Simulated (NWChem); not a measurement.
System meant: C3H6Si; SMILES [SiH3]C#CC

Here is an NWChem input.

```
start job
memory heap 200 mb stack 900 mb global 1100 mb
geometry units angstroms noautosym nocenter noautoz
  C      2.649785    -0.142153    -0.343984
  C      1.212838    -0.065170    -0.157261
  C      0.005238    -0.001089    -0.001690
  Si    -1.803395     0.096612     0.233986
  H      3.150563     0.745355     0.073648
  H      2.905313    -0.203114    -1.413497
  H      3.065563    -1.031661     0.154736
  H     -2.497517    -0.824684    -0.714395
  H     -2.278171     1.490304    -0.015212
  H     -2.159189    -0.292867     1.630956
end
basis spherical
  * library 6-31g*
end
dft
  xc m06-l
  iterations 150
end
property
  shielding 6 1 2 3 4 5 8
end
task dft property
```

End of the output:

```
 Vector   22  Occ=0.000000D+00  E= 4.901918D-02
              MO Center= -2.0D+00,  1.1D-01,  2.6D-01, r^2= 4.5D+00
   Bfn.  Coefficient  Atom+Function         Bfn.  Coefficient  Atom+Function
  ----- ------------  ---------------      ----- ------------  ---------------
    53      1.241262   4 Si px               34     -0.744797   3 C  s
    35      0.500174   3 C  px                6     -0.439187   1 C  s
    49      0.394364   4 Si px               68      0.337050   8 H  s
    70      0.338403   9 H  s                72      0.338709  10 H  s
    21      0.241917   2 C  px               55     -0.164064   4 Si pz

 center of mass
 --------------
 x =  -0.04953312 y =   0.00227724 z =   0.00607220

 moments of inertia (a.u.)
 ------------------
          49.013626759632          44.513094373699         107.735685538987
          44.513094373699         876.809044864125          -5.768220047667
         107.735685538987          -5.768220047667         865.212218335003

     Multipole analysis of the density
     ---------------------------------

     L   x y z        total         alpha         beta         nuclear
     -   - - -        -----         -----         ----         -------
     0   0 0 0     -0.000000    -19.000000    -19.000000     38.000000

     1   1 0 0      0.623289      0.173507      0.173507      0.276274
     1   0 1 0     -0.033413     -0.002939     -0.002939     -0.027535
     1   0 0 1     -0.081066     -0.016373     -0.016373     -0.048320

     2   2 0 0    -19.607630   -260.384991   -260.384991    501.162352
     2   1 1 0     -0.274737     12.863333     12.863333    -26.001402
     2   1 0 1     -0.666181     31.134869     31.134869    -62.935919
     2   0 2 0    -24.726224    -21.157614    -21.157614     17.589005
     2   0 1 1      0.035817     -1.665066     -1.665066      3.365948
     2   0 0 2    -24.654599    -24.509621    -24.509621     24.364642

          -----------------------------------------
          Chemical Shielding Tensors (GIAO, in ppm)
          -----------------------------------------

 ------------------------------------------------------------------------
  xm06: d2 not coded                    0
 ------------------------------------------------------------------------
 ------------------------------------------------------------------------
  current input line :
    25: task dft property
 ------------------------------------------------------------------------
 ------------------------------------------------------------------------
 This error has not yet been assigned to a category
 ------------------------------------------------------------------------
 For more information see the NWChem manual at https://nwchemgit.github.io

0: xm06: d2 not coded:Received an Error in Communication
```

What is wrong, and how is it mended?

The run crashed. Cause: this functional's second derivatives, which shieldings need, aren't coded here; the fix takes a hybrid GGA instead. This input runs:
```
start job
memory heap 200 mb stack 900 mb global 1100 mb
geometry units angstroms noautosym nocenter noautoz
  C      2.649785    -0.142153    -0.343984
  C      1.212838    -0.065170    -0.157261
  C      0.005238    -0.001089    -0.001690
  Si    -1.803395     0.096612     0.233986
  H      3.150563     0.745355     0.073648
  H      2.905313    -0.203114    -1.413497
  H      3.065563    -1.031661     0.154736
  H     -2.497517    -0.824684    -0.714395
  H     -2.278171     1.490304    -0.015212
  H     -2.159189    -0.292867     1.630956
end
basis spherical
  C library 6-31g*
  Si library 6-31g*
  H library 6-31g*
end
dft
  xc pbe0
  iterations 150
end
property
  shielding 6 1 2 3 4 5 8
end
task dft property
```
It converges to -407.06534 Ha (PBE0/6-31G* (spherical d), GIAO).
